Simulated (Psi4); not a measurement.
# singlet GeNH4O+: levels of theory compared

We compute a comparison of 3 runs (HF/STO-3G, B3LYP/6-31G*, HSE06/def2-SVPD) of singlet GeNH4O+. 

The calculation is run with Psi4 1.11.

1 further run of the same task is left out (set aside as unsound or not needed).

**1. The structure to begin with**

The species is GeNH4O+ (7 atoms), meant as a singlet with charge +1. SMILES of the parent species: `[NH][GeH2][OH]`. Geometry: relaxed at PBE0-D4/def2-TZVP. This is one conformer, not always the lowest. That shape belongs to the parent species and isn't relaxed for this state.

Bond lengths: N1–Ge2 1.860 Å, Ge2–O3 1.772 Å, N1–H4 1.025 Å, Ge2–H5 1.544 Å, Ge2–H6 1.536 Å, O3–H7 0.961 Å. Angles: N1–Ge2–O3 106.5°, N1–Ge2–H5 107.6°, N1–Ge2–H6 113.8°, O3–Ge2–H5 110.8°, O3–Ge2–H6 105.4°, Ge2–N1–H4 110.2°, Ge2–O3–H7 111.8°, H5–Ge2–H6 112.6°.

**2. The energy at HF/STO-3G (run 1)**

Input file input.dat:

```
memory 1600 MB

molecule molecule1 {
  1 1
  N
  Ge 1 r2
  O 2 r3 1 a3
  H 1 r4 2 a4 3 d4
  H 2 r5 3 a5 1 d5
  H 2 r6 5 a6 3 d6
  H 3 r7 2 a7 6 d7

  r2 = 1.860245
  r3 = 1.771538
  a3 = 106.46652
  r4 = 1.025388
  a4 = 110.23022
  d4 = 170.07921
  r5 = 1.543852
  a5 = 110.77262
  d5 = -116.7261
  r6 = 1.53553
  a6 = 112.62969
  d6 = 117.70392
  r7 = 0.96058
  a7 = 111.76197
  d7 = 156.16451
  symmetry c1
  no_reorient
  no_com
}

set basis STO-3G
set reference rhf
set puream true
set e_convergence 1e-09
set d_convergence 1e-08
set scf_type pk

E, wfn = energy("scf", return_wfn=True)
oeprop(wfn, "LOWDIN_CHARGES", "MULLIKEN_CHARGES", "QUADRUPOLE", title="SCF")
print_variables()
```

Started as:

```bash
$ psi4 -n 1 input.dat output.dat
```

output.dat:

```text
[...]
  Running in c1 symmetry.
[...]
  Nuclear repulsion =  203.948529595714120
[...]
  Multiplicity = 1
[...]
  Nalpha       = 25
  Nbeta        = 25
[...]
    Number of basis functions: 32
[...]
   @RHF iter   1: -2180.90650255719447   -3.58753e+00   2.32608e-02 DIIS/ADIIS
[...]
   @RHF iter  17: -2181.31547018677793   -2.72848e-12   2.62805e-09 DIIS
[...]
  @RHF Final Energy: -2181.31547018677793
   => Energetics <=
    Nuclear Repulsion Energy =            203.9485295957141204
    One-Electron Energy =               -3451.4509708584682812
    Two-Electron Energy =                1066.1869710759758618
    Total Energy =                      -2181.3154701867779295
[...]
 Multipole Moments:
 ------------------------------------------------------------------------------------
     Multipole            Electronic (a.u.)      Nuclear  (a.u.)        Total (a.u.)
 ------------------------------------------------------------------------------------
 L = 1.  Multiply by 2.5417464519 to convert [e a0] to [Debye]
 Dipole X            :         -0.2035849            0.3645044            0.1609195
 Dipole Y            :          2.8186487           -1.4070813            1.4115673
 Dipole Z            :          0.2800297           -2.1432934           -1.8632637
 Magnitude           :                                                    2.3431110
 L = 2.  Multiply by 1.3450342976 to convert [e a0^2] to [Debye ang]
 Quadrupole XX       :        -30.3222701           12.6879537          -17.6343164
 Quadrupole XY       :          2.5075361           -3.8058267           -1.2982906
[...]
```

Wall time 1.4 s (1 thread of AMD EPYC 9R45 (Zen 5), shared host); peak memory 0.2 GiB.

**3. A single-point energy at B3LYP/6-31G(d) (Cartesian functions) (run 2)**

Input file geh4no.xyz:

```xyz
7
GeH4NO
N     -1.180000    -0.629600    -0.704300
Ge     0.091800     0.357900     0.227300
O      1.488100    -0.708500     0.454200
H     -2.073700    -0.127300    -0.724700
H      0.468500     1.575300    -0.644200
H     -0.348300     0.758200     1.642900
H      1.614800    -1.294000    -0.296700
```

Input file geh4no.py:

```python
import psi4

psi4.set_memory(1600000000)
psi4.set_num_threads(1)
psi4.set_output_file('psi4.out', False)

with open('geh4no.xyz') as f:
    atoms = ''.join(f.readlines()[2:])
molecule = psi4.geometry('1 1\n' + atoms + 'symmetry c1')

options = {'basis': '6-31G*', 'puream': False, 'e_convergence': 1e-09, 'd_convergence': 1e-08, 'scf_type': 'pk', 'dft_radial_points': 99, 'dft_spherical_points': 590}
psi4.set_options(options)

energy_value, wavefunction = psi4.energy('B3LYP', return_wfn=True)
psi4.oeprop(wavefunction, 'MAYER_INDICES', 'DIPOLE', 'LOWDIN_CHARGES', title='B3LYP')
print('E =', round(energy_value, 9))
for k, v in sorted(psi4.core.scalar_variables().items()):
    print(f'{k:45s} {v:18.10f}')
```

Started as:

```bash
$ python geh4no.py
```

psi4.out:

```text
[...]
  Running in c1 symmetry.
[...]
  Nuclear repulsion =  203.948557582351270
[...]
  Multiplicity = 1
[...]
  Nalpha       = 25
  Nbeta        = 25
[...]
    Number of basis functions: 73
[...]
   @RKS iter   1: -2207.15032647653743   -1.67065e+00   4.01819e-02 ADIIS/DIIS
[...]
   @RKS iter  17: -2208.68604030986899    1.81899e-12   3.03975e-09 DIIS
[...]
  @RKS Final Energy: -2208.68604030986899
   => Energetics <=
    Nuclear Repulsion Energy =            203.9485575823512704
    One-Electron Energy =               -3467.0323804864378872
    Two-Electron Energy =                1131.3930914483066772
    DFT Exchange-Correlation Energy =     -76.9953088540890036
    Empirical Dispersion Energy =           0.0000000000000000
    VV10 Nonlocal Energy =                  0.0000000000000000
    Total Energy =                      -2208.6860403098689858
[...]
 Multipole Moments:
 ------------------------------------------------------------------------------------
     Multipole            Electronic (a.u.)      Nuclear  (a.u.)        Total (a.u.)
 ------------------------------------------------------------------------------------
 L = 1.  Multiply by 2.5417464519 to convert [e a0] to [Debye]
 Dipole X            :         -0.7676812           -0.4527557           -1.2204369
 Dipole Y            :          2.6855775           -2.1250228            0.5605547
 Dipole Z            :          0.7447736           -1.4091613           -0.6643877
 Magnitude           :                                                    1.4983654
[...]
```

The script printed:

```text
E = -2208.68604031
CURRENT ENERGY                                  -2208.6860403099
CURRENT REFERENCE ENERGY                        -2208.6860403099
DD SOLVATION ENERGY                                 0.0000000000
DFT FUNCTIONAL TOTAL ENERGY                     -2208.6860403099
DFT TOTAL ENERGY                                -2208.6860403099
DFT VV10 ENERGY                                     0.0000000000
DFT XC ENERGY                                     -76.9953088541
GRID ELECTRONS ALPHA                               24.9999999541
GRID ELECTRONS BETA                                24.9999999541
GRID ELECTRONS TOTAL                               49.9999999082
NUCLEAR REPULSION ENERGY                          203.9485575824
ONE-ELECTRON ENERGY                             -3467.0323804864
PCM POLARIZATION ENERGY                             0.0000000000
PE ENERGY                                           0.0000000000
SCF ITERATION ENERGY                            -2208.6860403099
SCF ITERATIONS                                     17.0000000000
SCF TOTAL ENERGY                                -2208.6860403099
TWO-ELECTRON ENERGY                              1131.3930914483
XC GRID RADIAL POINTS                              99.0000000000
XC GRID SPHERICAL POINTS                          590.0000000000
XC GRID TOTAL POINTS                           391458.0000000000
```

Run time: 10 s. Hardware: 1 thread of AMD EPYC 9R45 (Zen 5), shared host; peak memory 0.96 GiB.

**4. Energy and forces at HSE06/def2-SVPD (run 3)**

Input file job.inp:

```
memory 1600 MB

molecule {
  1 1
  N
  Ge 1 R2
  O 2 R3 1 A3
  H 1 R4 2 A4 3 D4
  H 2 R5 3 A5 1 D5
  H 2 R6 5 A6 3 D6
  H 3 R7 2 A7 6 D7

  R2 = 1.860245
  R3 = 1.771538
  A3 = 106.46652
  R4 = 1.025388
  A4 = 110.23022
  D4 = 170.07921
  R5 = 1.543852
  A5 = 110.77262
  D5 = -116.7261
  R6 = 1.53553
  A6 = 112.62969
  D6 = 117.70392
  R7 = 0.96058
  A7 = 111.76197
  D7 = 156.16451
  symmetry c1
  no_reorient
  no_com
}

set basis def2-SVPD
set puream true
set e_convergence 1e-09
set d_convergence 1e-08
set scf_type pk
set dft_radial_points 99
set dft_spherical_points 590

gradient('hse06')
```

Started as:

```bash
$ psi4 -n 1 job.inp job.out
```

job.out:

```text
[...]
  Running in c1 symmetry.
[...]
  Nuclear repulsion =  203.948529595714120
[...]
  Multiplicity = 1
[...]
  Nalpha       = 25
  Nbeta        = 25
[...]
    Number of basis functions: 113
[...]
   @RKS iter   1: -2206.78544589729290   -1.82159e+00   2.18528e-02 ADIIS/DIIS
[...]
   @RKS iter  17: -2208.17339468264072   -9.09495e-13   6.76524e-10 DIIS
[...]
  @RKS Final Energy: -2208.17339468264072
   => Energetics <=
    Nuclear Repulsion Energy =            203.9485295957141204
    One-Electron Energy =               -3467.4559253789848299
    Two-Electron Energy =                1128.0134171329416404
    DFT Exchange-Correlation Energy =     -72.6794160323120906
    Empirical Dispersion Energy =           0.0000000000000000
    VV10 Nonlocal Energy =                  0.0000000000000000
    Total Energy =                      -2208.1733946826411739
[...]
  -Total Gradient:
     Atom            X                  Y                   Z
    ------   -----------------  -----------------  -----------------
       1       -0.001919149940    -0.001751558604    -0.008582046222
       2        0.011303641777     0.030041968675    -0.009993627890
       3       -0.003468741605    -0.019533827903    -0.000161283015
       4       -0.000553112235    -0.010525403120     0.009673861609
       5       -0.006215540373    -0.005016883097     0.004691321028
       6        0.003345216443    -0.005547379434     0.002370805124
       7       -0.002473873340     0.012307026842     0.001967510159
[...]
```

Run time: 48 s. Hardware: 1 thread of AMD EPYC 9R45 (Zen 5), shared host; peak memory 0.82 GiB.

**5. All runs side by side**

```
run                               level  Cartesian functions         integration grid   energy (Eh)  HOMO energy (eV)  LUMO energy (eV)  HOMO–LUMO gap (eV)  wall time
  1                           HF/STO-3G                   no                        –  -2181.315470            -15.42             -6.34                9.09      1.4 s
  2  B3LYP/6-31G* (Cartesian functions)                  yes  99 radial × 590 angular  -2208.686040            -14.38            -13.02                1.36       10 s
  3                     HSE06/def2-SVPD                   no  99 radial × 590 angular  -2208.173395            -14.42            -13.40                1.02       48 s
```

**6. Outcome**

| quantity | value |
| --- | --- |
| run 3: total energy | -2208.17339 Eh |
| run 3: HOMO energy | -14.42 eV |
| run 3: LUMO energy | -13.40 eV |
| run 3: HOMO–LUMO gap | 1.02 eV |
| run 3: largest force on an atom | 1.729 eV/Å |

In words: The HOMO–LUMO gap runs from 1.02 eV (HSE06/def2-SVPD) to 9.09 eV (HF/STO-3G). The two ends differ in method and basis. Totals of different functionals can't be ranked against each other. In run 1 the basis is minimal, so the values are rough. All runs together took 60 s, the longest 48 s.
